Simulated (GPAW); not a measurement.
# TaTe (Pm-3m) in GPAW: a series of runs, part 2 of 2

GPAW 26.7.0. The steps go on from the part before.

### Step 4. Relaxation of cell and atoms, LDA, target pressure 30 GPa, at which the enthalpy is minimised

run.py reads:

```python
from ase import Atoms
from ase.filters import FrechetCellFilter
from ase.io import write
from ase.optimize import BFGS
from ase.units import GPa
from gpaw import GPAW, PW

atoms = Atoms(['Ta', 'Te'],
              cell=[[3.42009, 0.0, 0.0],
                    [0.0, 3.42009, 0.0],
                    [0.0, 0.0, 3.42009]],
              scaled_positions=[[0.5, 0.5, 0.5],
                                [0.0, 0.0, 0.0]],
              pbc=True)

calc = GPAW(mode=PW(600),
            xc='LDA',
            kpts={'size': (8, 8, 8), 'gamma': True},
            occupations={'name': 'fermi-dirac', 'width': 0.05},
            nbands=20,
            convergence={'density': 1e-05, 'forces': 0.0001},
            maxiter=150,
            txt='gpaw.txt')
atoms.calc = calc
opt = BFGS(FrechetCellFilter(atoms, scalar_pressure=30 * GPa), trajectory='relax.traj', logfile='-')
done = opt.run(fmax=0.02, steps=60)
calc.write('gs.gpw')
write('result.traj', atoms)
print('Converged:', done)
print('Cell:', atoms.cell.cellpar().round(4))
print('Volume:', round(atoms.get_volume(), 4))
print(atoms.get_scaled_positions().round(5))
```

Potentials or basis: the program's PAW data sets (release 1.2.1) made for this functional, pw.

The run is started by

```bash
$ OMP_NUM_THREADS=1 python run.py
```

gpaw.txt:

```text
__  _  _
 | _ |_)|_||  |
 |__||  | ||/\| - 26.7.0

Input parameters:
  mode=PW(ecut=600.0),
  convergence={'density': 1e-05, 'forces': 0.0001},
  kpts=MonkhorstPack(size=(8, 8, 8), gamma=True),
  maxiter=150,
  nbands=20,
  occupations=Occupations(name='fermi-dirac', width=0.05),
  xc=XC(name='LDA')

Diagonalizing LCAO Hamiltonian
Converting LCAO to pw mode
   .-------.
  /|       |
 * |       |
 | |  Ta   |
 | .-------.
 |/       /
 Te------*

Atoms  # Å, Bohr magnetons
|   | symbol |        x |        y |        z |    initial magnetic moments |
|---|--------|----------|----------|----------|-----------------------------|
| 0 |     Ta | 1.710045 | 1.710045 | 1.710045 | ( 0.0000,  0.0000,  0.0000) |
| 1 |     Te | 0.000000 | 0.000000 | 0.000000 | ( 0.0000,  0.0000,  0.0000) |

Unit cell  # Å
| periodic |        x |        y |        z |  lengths |    angles |
|----------|----------|----------|----------|----------|-----------|
|      yes | 3.420090 | 0.000000 | 0.000000 | 3.420090 | 90.000000 |
|      yes | 0.000000 | 3.420090 | 0.000000 | 3.420090 | 90.000000 |
|      yes | 0.000000 | 0.000000 | 3.420090 | 3.420090 | 90.000000 |

Number of symmetries: 48
Symmetry operations  # r_c * U_cc + t_c -> r_c
|    | kind |            matrix            |
|----|------|------------------------------|
[... 1088 lines left out ...]

       Te

Atoms  # Å, Bohr magnetons
|   | symbol |        x |        y |        z |    initial magnetic moments |
|---|--------|----------|----------|----------|-----------------------------|
| 0 |     Ta | 1.602891 | 1.602891 | 1.602891 | ( 0.0000,  0.0000,  0.0000) |
| 1 |     Te | 0.000000 | 0.000000 | 0.000000 | ( 0.0000,  0.0000,  0.0000) |

Unit cell  # Å
| periodic |         x |         y |         z |  lengths |    angles |
|----------|-----------|-----------|-----------|----------|-----------|
|      yes |  3.205783 |  0.000000 | -0.000000 | 3.205783 | 90.000000 |
|      yes |  0.000000 |  3.205783 |  0.000000 | 3.205783 | 90.000000 |
|      yes | -0.000000 | -0.000000 |  3.205783 | 3.205783 | 90.000000 |

Number of symmetries: 48
Symmetry operations  # r_c * U_cc + t_c -> r_c
|    | kind |            matrix            |
|----|------|------------------------------|
|  0 |  E   |  1, 0, 0,  0, 1, 0,  0, 0, 1 |
|  1 |  σ   |  1, 0, 0,  0, 1, 0,  0, 0,-1 |
|  2 |  σ   |  1, 0, 0,  0, 0, 1,  0, 1, 0 |
|  3 |  C4  |  1, 0, 0,  0, 0, 1,  0,-1, 0 |
|  4 |  C4  |  1, 0, 0,  0, 0,-1,  0, 1, 0 |
|  5 |  σ   |  1, 0, 0,  0, 0,-1,  0,-1, 0 |
|  6 |  σ   |  1, 0, 0,  0,-1, 0,  0, 0, 1 |
|  7 |  C2  |  1, 0, 0,  0,-1, 0,  0, 0,-1 |
|  8 |  σ   |  0, 1, 0,  1, 0, 0,  0, 0, 1 |
[... 173 lines left out ...]
SCF iterations
|iter     | |      energy | eigst |  dens |force |
|---------|-|-------------|-------|-------|------|
|iter:   1| |  -14.278962 | -3.58 |       |      |
|iter:   2| |  -14.278950 | -6.36 | -3.03 |      |
|iter:   3| |  -14.278890c| -5.49 | -3.06 |      |
|iter:   4| |  -14.278891c| -6.87 | -3.79 |      |
|iter:   5| |  -14.278893c| -7.64c| -4.23 |      |
|iter:   6| |  -14.278892c| -8.04c| -4.73 |      |
|iter:   7| |  -14.278892c| -9.28c| -5.56c|      |
|iter:   8| |  -14.278892c|-10.12c| -5.96c|-24.30c|

Converged in 8 steps
Energy contributions relative to reference atoms: (reference = -608559.815725)

Energy contributions:
  Kinetic:          51.527636
  Coulomb:         -41.658919
  Zero:             -0.384103
  External:          0.000000
  Xc:              -23.754941
  Entropy:          -0.017130
  Spinorbit:         0.000000
  ----------------------------
  Free energy:     -14.287457
  Extrapolated:    -14.278892
[... 38 lines left out ...]
Forces  # eV/Ang
|        x |        y |        z |
|----------|----------|----------|
| -0.00000 | -0.00000 | -0.00000 |  # Ta   0
| -0.00000 | -0.00000 | -0.00000 |  # Te   1

# Writing to gs.gpw (mode='')
```

stdout:

```text
Step          Energy          fmax
BFGS:    0       -7.115054        4.861194
BFGS:    1       -7.888555        2.487252
BFGS:    2       -8.107182        0.587949
BFGS:    3       -8.118404        0.051794
BFGS:    4       -8.118480        0.000956
Converged: True
Cell: [ 3.2058  3.2058  3.2058 90.     90.     90.    ]
Volume: 32.946
[[0.5 0.5 0.5]
 [0.  0.  0. ]]
```

Run time: 1.8 min. Hardware: 1 thread of Intel Xeon at 2.50GHz (Skylake/Cascade Lake), shared host; peak memory 0.22 GiB.

What came out:

```yaml
Free_energy: -14.2875 eV
Relaxed_volume: 16.47 Å³/atom
Relaxed_cell: a = 3.206 Å, b = 3.206 Å, c = 3.206 Å, α = 90.00°, β = 90.00°, γ = 90.00°
Space_group_after_relaxing_to_0.05_Å: Pm-3m (No. 221)
Energy_change_on_relaxing_the_enthalpy_is_what_falls: +156.8 meV/atom
Ionic_steps: 5
Pressure_after_relaxing: 30.0 GPa
Band_gap_on_the_k_mesh: none (metal or under the smearing width)
```

The path:
```tsv
step	energy change (eV)	largest force (eV/Å)	pressure (GPa)	volume (Å³)
1	0.0000	0.0000	-8.94	40.00
2	-0.0348	0.0000	7.89	36.05
3	0.4415	0.0000	35.83	32.32
4	0.3032	0.0000	29.50	33.00
5	0.3135	0.0000	29.99	32.95
```

Final structure:
```yaml
crystal:
  lattice:
    - [3.20578, 0.00000, 0.00000]
    - [0.00000, 3.20578, 0.00000]
    - [0.00000, 0.00000, 3.20578]
  atoms:
    - { symbol: Ta, position: [0.50000, 0.50000, 0.50000] }
    - { symbol: Te, position: [0.00000, 0.00000, 0.00000] }
```

Caveat: the real-space grid changes only in steps as the cell moves; the volume moved by over 15 % at a fixed basis, so the end points are rough. The run has no spin-orbit coupling, so splittings on Ta, Te are missing.

### Step 5. Summary

| cell | target pressure | gap on the mesh (eV) | pressure (GPa) |
| --- | --- | --- | --- |
| relaxed to 10 GPa | 10 GPa | none | 9.9 |
| relaxed to 20 GPa | 20 GPa | none | 20.0 |
| relaxed to 30 GPa | 30 GPa | none | 30.0 |

Alike in all rows: task relaxation of cell and atoms; level LDA; potentials or basis the program's PAW data sets (release 1.2.1) made for this functional, pw; no spin polarisation; k mesh 8 × 8 × 8; cutoff (eV) 600; smearing fermi-dirac 0.05 eV.

Caveats: the real-space grid changes only in steps as the cell moves; the volume moved by over 15 % at a fixed basis, so the end points are rough (some runs).

Total energies depend on the potentials used, so only differences within one code and one set of settings carry meaning.
